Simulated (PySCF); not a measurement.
# MnN₄H₁₂ (+2): ligand-field states

What do calculations give for the ligand-field states of MnN₄H₁₂ (+2)?

Programs: PySCF 2.14.0, with routines of our own; each step states its level. All values are computed. Atoms count from 0.

### Step 1. The starting structure

17 atoms, charge 2, states of the metal's open shell are computed; geometry from: model geometry, bond lengths from ionic radii.

### Step 2. Ligand-field states: state-averaged CASSCF

What the job is given:

```
{"job": {"kind": "lf", "basis": {"metal": "x2c-TZVPall", "ligand": "x2c-SVPall"}, "nevpt": true}, "charge": 2, "metal": "Mn", "open_shell": "d5"}
Mn     0.000000     0.000000     0.000000
N      1.235529     1.235529     1.235530
H      1.076175     1.076175     2.230322
H      2.230322     1.076175     1.076176
H      1.076175     2.230322     1.076176
N     -1.235529    -1.235529     1.235530
H     -1.076175    -1.076175     2.230322
H     -2.230322    -1.076175     1.076176
H     -1.076175    -2.230322     1.076176
N     -1.235529     1.235529    -1.235530
H     -1.076175     1.076175    -2.230322
H     -2.230322     1.076175    -1.076176
H     -1.076175     2.230322    -1.076176
N      1.235529    -1.235529    -1.235530
H      1.076175    -1.076175    -2.230322
H      2.230322    -1.076175    -1.076176
H      1.076175    -2.230322    -1.076176
```

Level: state-averaged CASSCF of the metal d shell, SC-NEVPT2 on the averaged canonical orbitals, state-interaction spin-orbit coupling.

The run is started by

```sh
OMP_NUM_THREADS=1 python lf_run.py task.json out
```

One launch serves the whole session: the jobs run in the order shown.

Standard output:

```text
basis functions 164, electrons 63, active (5e, 5o)
stage 1: DIIS on the effective Fock matrix, level shift 0.30
cycle   1  E = -1381.0193200599  dE = -1.381e+03  max|g| = 4.675e-01
cycle   2  E = -1379.6428570144  dE =  1.376e+00  max|g| = 1.180e+00
cycle   3  E = -1379.4991251397  dE =  1.437e-01  max|g| = 2.059e+00
cycle   4  E = -1381.2360373350  dE = -1.737e+00  max|g| = 4.323e-01
cycle   5  E = -1381.4948159606  dE = -2.588e-01  max|g| = 6.610e-02
cycle   6  E = -1381.5102475867  dE = -1.543e-02  max|g| = 4.632e-02
cycle   7  E = -1381.5161651650  dE = -5.918e-03  max|g| = 1.551e-02
cycle   8  E = -1381.5168007733  dE = -6.356e-04  max|g| = 9.322e-03
cycle   9  E = -1381.5169676341  dE = -1.669e-04  max|g| = 7.485e-03
cycle  10  E = -1381.5170660357  dE = -9.840e-05  max|g| = 1.965e-03
cycle  11  E = -1381.5170660305  dE =  5.285e-09  max|g| = 2.622e-03
...
cycle  33  E = -1381.5170798531  dE = -2.623e-09  max|g| = 6.750e-05
cycle  34  E = -1381.5170798549  dE = -1.789e-09  max|g| = 5.659e-05
cycle  35  E = -1381.5170798562  dE = -1.291e-09  max|g| = 4.775e-05
cycle  36  E = -1381.5170798571  dE = -8.840e-10  max|g| = 3.841e-05
cycle  37  E = -1381.5170798577  dE = -5.462e-10  max|g| = 3.341e-05
cycle  38  E = -1381.5170798581  dE = -4.313e-10  max|g| = 2.734e-05
cycle  39  E = -1381.5170798583  dE = -2.644e-10  max|g| = 2.352e-05
cycle  40  E = -1381.5170798585  dE = -1.712e-10  max|g| = 2.011e-05
stage 2: quasi-Newton rotations from the point of smallest gradient
cycle  42  E = -1381.5170798590  dE = -4.570e-10  max|g| = 1.207e-05
cycle  43  E = -1381.5170798591  dE = -8.185e-11  max|g| = 5.337e-06
converged average energy = -1381.5170798591

 mult deg   label        CASSCF/cm-1   NEVPT2/cm-1
   6   1   6A1                 0.0           0.0
   4   3   4T1             27571.7       23909.3
   4   3   4T2             29088.6       26226.6
   4   1   4A1             29650.0       27084.3
   4   2   4E              29953.6       27311.5
   4   3   4T2             35937.8       31111.9
   4   2   4E              37287.8       32773.1
   4   3   4T1             36528.2       33032.2
   2   3   2T2             39080.2       34182.0
   2   1   2A2             40355.6       36340.2
   2   3   2T1             40831.1       37134.5
   2   3   2T2             41525.1       38017.9
   2   2   2E              41922.8       38602.2
   2   1   2A1             42355.0       39483.7
   2   3   2T2             45419.9       40029.1
   2   2   2E              47161.8       41116.0
   2   3   2T1             48725.8       42960.7
   4   3   4T1             49807.4       43699.1
   4   1   4A2             50350.4       44215.8
   2   3   2T2             50198.3       44596.8
   2   1   2A2             50051.7       45054.4
   4   3   4T2             50979.9       45301.8
   2   3   2T1             51722.6       46370.3
   2   1   2A1             53169.5       47019.3
   2   2   2E              52644.4       47092.5
   2   3   2T1             52963.0       48055.4
   2   3   2T2             54339.8       49182.5
   2   3   2T1             54916.3       49617.5
   2   2   2E              54936.3       49658.5
   2   3   2T2             56462.0       50793.6
   2   3   2T1             58297.9       51485.0
   2   3   2T2             57541.7       51829.4
   2   1   2A2             58572.8       52036.7
   2   1   2A1             63533.9       54845.9
   2   2   2E              70785.2       61506.2
   2   3   2T2             71421.6       62421.2
   2   2   2E              78071.6       68282.4
   2   3   2T1             78151.0       68584.8
   2   3   2T2             78468.1       69063.2
   2   1   2A1             78379.4       69141.2
   2   3   2T1             95510.5       82051.5
   2   3   2T2            103431.6       89004.0
   2   2   2E             103319.7       89108.7

spin-orbit levels / cm-1
      0.00  x6  6A1 1.00
  23881.89  x2  4T1 1.00
  23890.07  x4  4T1 1.00
  23913.86  x2  4T1 1.00
  23921.40  x4  4T1 1.00
  26187.52  x2  4T2 1.00
  26189.18  x4  4T2 1.00
  26249.84  x4  4T2 1.00
  26280.99  x2  4T2 1.00
  27082.33  x4  4A1 1.00
  27307.58  x2  4E 1.00
  27310.16  x4  4E 1.00
  27312.22  x2  4E 1.00
  30931.24  x2  4T2 0.99
  31005.98  x4  4T2 0.98
  31146.97  x4  4T2 0.96 4T1 0.03
  31202.29  x2  4T2 0.99
  32521.40  x2  4E 0.68 4T1 0.32
  32621.17  x4  4E 0.74 4T1 0.25
```

Run time: 18 s. Hardware: 1 thread of Intel Xeon Platinum 8488C, shared host; peak memory 0.36 GiB.

In short:

| quantity | value |
| --- | --- |
| spin-orbit constant ζ | 300 cm⁻¹ |

Powder susceptibility:

| T (K) | χT (cm³ K/mol) | μ(eff) |
| --- | --- | --- |
| 2 | 4.386 | 5.92 |
| 5 | 4.386 | 5.92 |
| 10 | 4.386 | 5.92 |
| 20 | 4.386 | 5.92 |
| 30 | 4.386 | 5.92 |
| 50 | 4.386 | 5.92 |
| 75 | 4.386 | 5.92 |
| 100 | 4.386 | 5.92 |
| 150 | 4.386 | 5.92 |
| 200 | 4.386 | 5.92 |
| 250 | 4.386 | 5.92 |
| 300 | 4.386 | 5.92 |

### Step 3. Ligand-field states: state-averaged CASSCF (angle to the S4 axis at 45°)

What the job is given:

```
{"job": {"kind": "lf", "basis": {"metal": "x2c-TZVPall", "ligand": "x2c-SVPall"}, "nevpt": true, "reuse": true}, "charge": 2, "metal": "Mn", "open_shell": "d5"}
Mn     0.000000     0.000000     0.000000
N      1.070000     1.070000     1.513209
H      0.793990     0.793990     2.455566
H      2.077831     0.923684     1.456045
H      0.923684     2.077831     1.456045
N     -1.070000    -1.070000     1.513209
H     -0.793990    -0.793990     2.455566
H     -2.077831    -0.923684     1.456045
H     -0.923684    -2.077831     1.456045
N     -1.070000     1.070000    -1.513209
H     -0.793990     0.793990    -2.455566
H     -2.077831     0.923684    -1.456045
H     -0.923684     2.077831    -1.456045
N      1.070000    -1.070000    -1.513209
H      0.793990    -0.793990    -2.455566
H      2.077831    -0.923684    -1.456045
H      0.923684    -2.077831    -1.456045
```

Method: state-averaged CASSCF of the metal d shell, SC-NEVPT2 on the averaged canonical orbitals, state-interaction spin-orbit coupling.

Standard output:

```text
basis functions 164, electrons 63, active (5e, 5o)
start from the orbitals of the previous structure
stage 1: DIIS on the effective Fock matrix, level shift 0.30
cycle   1  E = -1377.3114072223  dE = -1.377e+03  max|g| = 2.506e+00
cycle   2  E = -1381.1523495230  dE = -3.841e+00  max|g| = 5.445e-01
cycle   3  E = -1381.4566068142  dE = -3.043e-01  max|g| = 1.682e-01
cycle   4  E = -1381.4931607945  dE = -3.655e-02  max|g| = 6.912e-02
cycle   5  E = -1381.5043623036  dE = -1.120e-02  max|g| = 3.252e-02
cycle   6  E = -1381.5058923064  dE = -1.530e-03  max|g| = 1.692e-02
cycle   7  E = -1381.5067088857  dE = -8.166e-04  max|g| = 8.693e-03
cycle   8  E = -1381.5068291673  dE = -1.203e-04  max|g| = 4.745e-03
cycle   9  E = -1381.5068579619  dE = -2.879e-05  max|g| = 2.408e-03
cycle  10  E = -1381.5068652330  dE = -7.271e-06  max|g| = 1.215e-03
cycle  11  E = -1381.5068666189  dE = -1.386e-06  max|g| = 5.866e-04
cycle  12  E = -1381.5068669986  dE = -3.798e-07  max|g| = 2.740e-04
cycle  13  E = -1381.5068670828  dE = -8.423e-08  max|g| = 1.204e-04
cycle  14  E = -1381.5068671035  dE = -2.069e-08  max|g| = 5.572e-05
cycle  15  E = -1381.5068671071  dE = -3.569e-09  max|g| = 3.134e-05
cycle  16  E = -1381.5068671084  dE = -1.255e-09  max|g| = 2.332e-05
cycle  17  E = -1381.5068671090  dE = -6.564e-10  max|g| = 1.173e-05
cycle  18  E = -1381.5068671092  dE = -1.708e-10  max|g| = 7.898e-06
converged average energy = -1381.5068671092

 mult deg   label        CASSCF/cm-1   NEVPT2/cm-1
   6   1   6A1                 0.0           0.0
   4   2   4E              26597.4       22538.0
   4   2   4E              28244.7       24987.1
   4   1   4A2             29231.2       26205.6
   4   1   4B2             29436.4       26811.9
   4   1   4A1             29616.7       27064.5
   4   1   4B1             29781.0       27141.1
   4   1   4A1             29966.2       27323.2
   4   2   4E              34371.8       29493.3
   4   1   4A2             35124.2       31038.0
   2   1   2B2             37501.7       31734.6
   4   1   4B2             36447.2       31970.8
   4   1   4B1             36966.3       32546.2
   4   1   4A1             37351.6       32776.5
   2   1   2B1             38703.0       33547.6
   4   2   4E              38051.7       34657.2
   2   2   2E              39597.9       35181.0
   2   2   2E              40196.9       36070.4
   2   2   2E              40719.6       36828.2
   2   2   2E              44587.3       38379.0
   2   1   2A1             41777.2       38473.0
   2   1   2A2             41986.2       38917.6
   2   1   2B1             42155.5       39074.1
   2   1   2B2             42194.0       39161.1
   2   1   2A1             42372.7       39519.4
   2   1   2B2             45489.7       40311.6
   2   1   2B1             46376.5       40872.2
   2   2   2E              47071.3       40923.1
   2   1   2A1             47987.8       42061.5
   2   1   2A2             49110.1       43409.4
   2   2   2E              49338.8       43410.8
   4   1   4A2             49618.9       43411.6
   4   1   4B2             49813.1       43667.7
   4   1   4B1             50294.5       44157.8
   2   1   2B1             49858.1       44514.5
   4   2   4E              50770.2       45044.7
   2   1   2B2             50669.6       45123.3
   2   1   2A1             51990.4       46023.0
   4   2   4E              51904.6       46566.2
   2   1   2B1             52282.9       46649.5
   2   1   2A2             52035.8       46896.8
   2   1   2A1             52737.8       46990.8
   2   1   2B2             52600.7       47239.3
   2   1   2A2             52472.4       47494.4
   2   2   2E              52453.7       47719.8
   2   1   2A1             53592.5       47789.5
   2   1   2A2             53768.8       48075.6
   2   2   2E              54235.0       48612.1
   2   2   2E              53534.0       48756.2
   2   2   2E              55358.4       50052.2
   2   1   2B2             56507.2       50206.4
   2   2   2E              56759.9       50223.6
   2   1   2B1             56330.0       50561.4
   2   1   2A2             57663.1       50808.0
   2   2   2E              55760.9       51077.8
   2   2   2E              59911.2       53714.7
   2   1   2A1             62771.4       54081.7
   2   1   2B1             59717.9       54267.7
   2   1   2B2             59974.3       55182.8
   2   1   2B1             70623.1       61556.9

spin-orbit levels / cm-1
      0.00  x2  6A1 1.00
      0.27  x2  6A1 1.00
      0.41  x2  6A1 1.00
  22506.89  x2  4E 1.00
  22526.03  x2  4E 1.00
  22538.91  x2  4E 1.00
  22556.96  x2  4E 1.00
  24915.37  x2  4E 1.00
  24960.00  x2  4E 1.00
  25004.79  x2  4E 1.00
  25052.22  x2  4E 1.00
  26197.57  x2  4A2 1.00
  26207.82  x2  4A2 1.00
  26808.47  x2  4B2 1.00
  26811.11  x2  4B2 1.00
  27061.20  x2  4A1 1.00
  27063.29  x2  4A1 1.00
  27137.27  x2  4B1 1.00
  27139.03  x2  4B1 1.00
  27318.83  x2  4A1 1.00
  27325.82  x2  4A1 1.00
  29215.83  x2  4E 0.99
  29370.34  x2  4E 0.98
  29541.32  x2  4E 0.97 4A2 0.03
  29758.13  x2  4E 0.98
  30994.85  x2  4A2 0.95 4A1 0.03
  31084.54  x2  4A2 0.94 4E 0.05
  31716.44  x2  2B2 0.98
  31935.92  x2  4B2 0.98
  31955.14  x2  4B2 0.99
```

It took 10 s on 1 thread of Intel Xeon Platinum 8488C, shared host; peak memory 0.37 GiB.

Key values:

| quantity | value |
| --- | --- |
| spin-orbit constant ζ | 301 cm⁻¹ |

Powder susceptibility:

| T (K) | χT (cm³ K/mol) | μ(eff) |
| --- | --- | --- |
| 2 | 4.382 | 5.92 |
| 20 | 4.386 | 5.92 |
| 100 | 4.386 | 5.92 |
| 300 | 4.386 | 5.92 |

### Step 4. Ligand-field states: state-averaged CASSCF (angle to the S4 axis at 50°)

What the job is given:

```
{"job": {"kind": "lf", "basis": {"metal": "x2c-TZVPall", "ligand": "x2c-SVPall"}, "nevpt": true, "reuse": true}, "charge": 2, "metal": "Mn", "open_shell": "d5"}
Mn     0.000000     0.000000     0.000000
N      1.159185     1.159185     1.375565
H      0.942301     0.942301     2.348357
H      2.161854     1.007707     1.265526
H      1.007707     2.161854     1.265526
N     -1.159185    -1.159185     1.375565
H     -0.942301    -0.942301     2.348357
H     -2.161854    -1.007707     1.265526
H     -1.007707    -2.161854     1.265526
N     -1.159185     1.159185    -1.375565
H     -0.942301     0.942301    -2.348357
H     -2.161854     1.007707    -1.265526
H     -1.007707     2.161854    -1.265526
N      1.159185    -1.159185    -1.375565
H      0.942301    -0.942301    -2.348357
H      2.161854    -1.007707    -1.265526
H      1.007707    -2.161854    -1.265526
```

Level: state-averaged CASSCF of the metal d shell, SC-NEVPT2 on the averaged canonical orbitals, state-interaction spin-orbit coupling.

Standard output:

```text
basis functions 164, electrons 63, active (5e, 5o)
start from the orbitals of the previous structure
stage 1: DIIS on the effective Fock matrix, level shift 0.30
cycle   1  E = -1380.1704533137  dE = -1.380e+03  max|g| = 1.417e+00
cycle   2  E = -1381.4016573245  dE = -1.231e+00  max|g| = 3.001e-01
cycle   3  E = -1381.4994032664  dE = -9.775e-02  max|g| = 1.073e-01
cycle   4  E = -1381.5116015641  dE = -1.220e-02  max|g| = 4.047e-02
cycle   5  E = -1381.5145164773  dE = -2.915e-03  max|g| = 1.826e-02
cycle   6  E = -1381.5149220115  dE = -4.055e-04  max|g| = 1.167e-02
cycle   7  E = -1381.5151166006  dE = -1.946e-04  max|g| = 4.107e-03
cycle   8  E = -1381.5151425954  dE = -2.599e-05  max|g| = 2.338e-03
cycle   9  E = -1381.5151492439  dE = -6.648e-06  max|g| = 1.174e-03
cycle  10  E = -1381.5151512247  dE = -1.981e-06  max|g| = 6.007e-04
cycle  11  E = -1381.5151515892  dE = -3.645e-07  max|g| = 2.907e-04
cycle  12  E = -1381.5151517109  dE = -1.216e-07  max|g| = 1.389e-04
cycle  13  E = -1381.5151517391  dE = -2.823e-08  max|g| = 7.005e-05
cycle  14  E = -1381.5151517458  dE = -6.734e-09  max|g| = 3.998e-05
cycle  15  E = -1381.5151517474  dE = -1.557e-09  max|g| = 1.938e-05
cycle  16  E = -1381.5151517477  dE = -3.342e-10  max|g| = 8.950e-06
converged average energy = -1381.5151517477

 mult deg   label        CASSCF/cm-1   NEVPT2/cm-1
   6   1   6A1                 0.0           0.0
   4   2   4E              27052.0       23208.0
   4   1   4A2             28523.6       25191.8
   4   2   4E              28757.2       25728.6
   4   1   4B2             29349.6       26643.3
   4   1   4A1             29645.2       27082.7
   4   1   4B1             29896.7       27252.9
   4   1   4A1             29972.5       27331.5
   4   2   4E              35201.5       30449.3
   4   1   4B2             36341.4       31701.2
   4   1   4A2             35731.3       31936.0
   4   1   4B1             37176.0       32700.2
   4   1   4A1             37340.2       32792.8
   2   1   2B2             38218.9       32870.3
   4   2   4E              37344.4       33810.6
   2   2   2E              39447.3       34787.4
   2   1   2B1             39790.9       35361.2
   2   2   2E              40429.8       36536.8
   2   2   2E              41167.4       37472.5
   2   1   2A2             41552.3       38210.7
   2   1   2B1             41941.6       38659.0
   2   1   2B2             41951.5       38736.8
   2   1   2A1             41976.8       38759.1
   2   2   2E              45120.7       39432.7
   2   1   2A1             42376.5       39504.6
   2   1   2B2             45442.9       40168.4
   2   1   2B1             46684.5       40854.9
   2   1   2A1             47663.3       41651.8
   2   2   2E              48079.2       42147.6
   2   1   2A2             49089.7       43424.2
   4   1   4A2             49678.7       43509.1
   4   2   4E              50128.6       44150.2
   2   2   2E              49898.3       44200.4
   4   1   4B1             50337.6       44204.3
   4   1   4B2             50229.4       44256.3
   2   1   2B1             49979.0       44838.3
   2   1   2B2             50494.2       44914.5
   4   2   4E              51451.5       45946.0
   2   1   2A2             51997.2       46712.8
   2   2   2E              51912.3       46767.4
   2   1   2A1             52509.6       46795.1
   2   1   2B1             52526.2       46910.9
   2   1   2A1             53198.7       47293.3
   2   1   2A2             52729.1       47800.9
   2   1   2B2             53441.7       48199.1
   2   1   2A1             53912.9       48302.4
   2   2   2E              53229.8       48360.2
   2   1   2A2             54189.4       48677.0
   2   2   2E              54452.7       49103.3
   2   2   2E              55396.6       50156.9
   2   2   2E              56917.8       50317.9
   2   1   2B2             56579.7       50374.3
   2   1   2B1             55896.4       50606.1
   2   1   2A2             57885.5       50994.8
   2   2   2E              56201.6       51459.5
   2   2   2E              58924.8       52360.3
   2   1   2B1             58867.7       52651.7
   2   1   2B2             58835.8       53792.0
   2   1   2A1             63296.3       54596.5
   2   1   2B1             70738.5       61571.6

spin-orbit levels / cm-1
      0.00  x2  6A1 1.00
      0.18  x2  6A1 1.00
      0.28  x2  6A1 1.00
  23196.82  x2  4E 1.00
  23199.21  x2  4E 1.00
  23205.87  x2  4E 1.00
  23206.98  x2  4E 1.00
  25179.62  x2  4A2 0.99
  25187.14  x2  4A2 0.99
  25674.10  x2  4E 1.00
  25710.46  x2  4E 0.99
  25744.90  x2  4E 0.99
  25778.96  x2  4E 1.00
  26641.70  x2  4B2 1.00
  26643.03  x2  4B2 1.00
  27080.48  x2  4A1 1.00
  27081.26  x2  4A1 1.00
  27250.03  x2  4B1 1.00
  27251.82  x2  4B1 1.00
  27328.17  x2  4A1 1.00
  27332.77  x2  4A1 1.00
  30161.49  x2  4E 0.99
  30322.19  x2  4E 0.98
  30495.70  x2  4E 0.96 4A2 0.03
  30711.38  x2  4E 0.98
  31649.64  x2  4B2 0.96
  31675.90  x2  4B2 0.98
  31848.41  x2  4A2 0.87 4A1 0.10
  31974.85  x2  4A2 0.92 4E 0.05
  32637.38  x2  4B1 0.91 4E 0.04 2B2 0.04
```

It took 9.8 s on 1 thread of Intel Xeon Platinum 8488C, shared host; peak memory 0.37 GiB.

In short:

| quantity | value |
| --- | --- |
| spin-orbit constant ζ | 300 cm⁻¹ |

Powder susceptibility:

| T (K) | χT (cm³ K/mol) | μ(eff) |
| --- | --- | --- |
| 2 | 4.384 | 5.92 |
| 20 | 4.386 | 5.92 |
| 100 | 4.386 | 5.92 |
| 300 | 4.386 | 5.92 |

(Continued in part 2 of 3.)
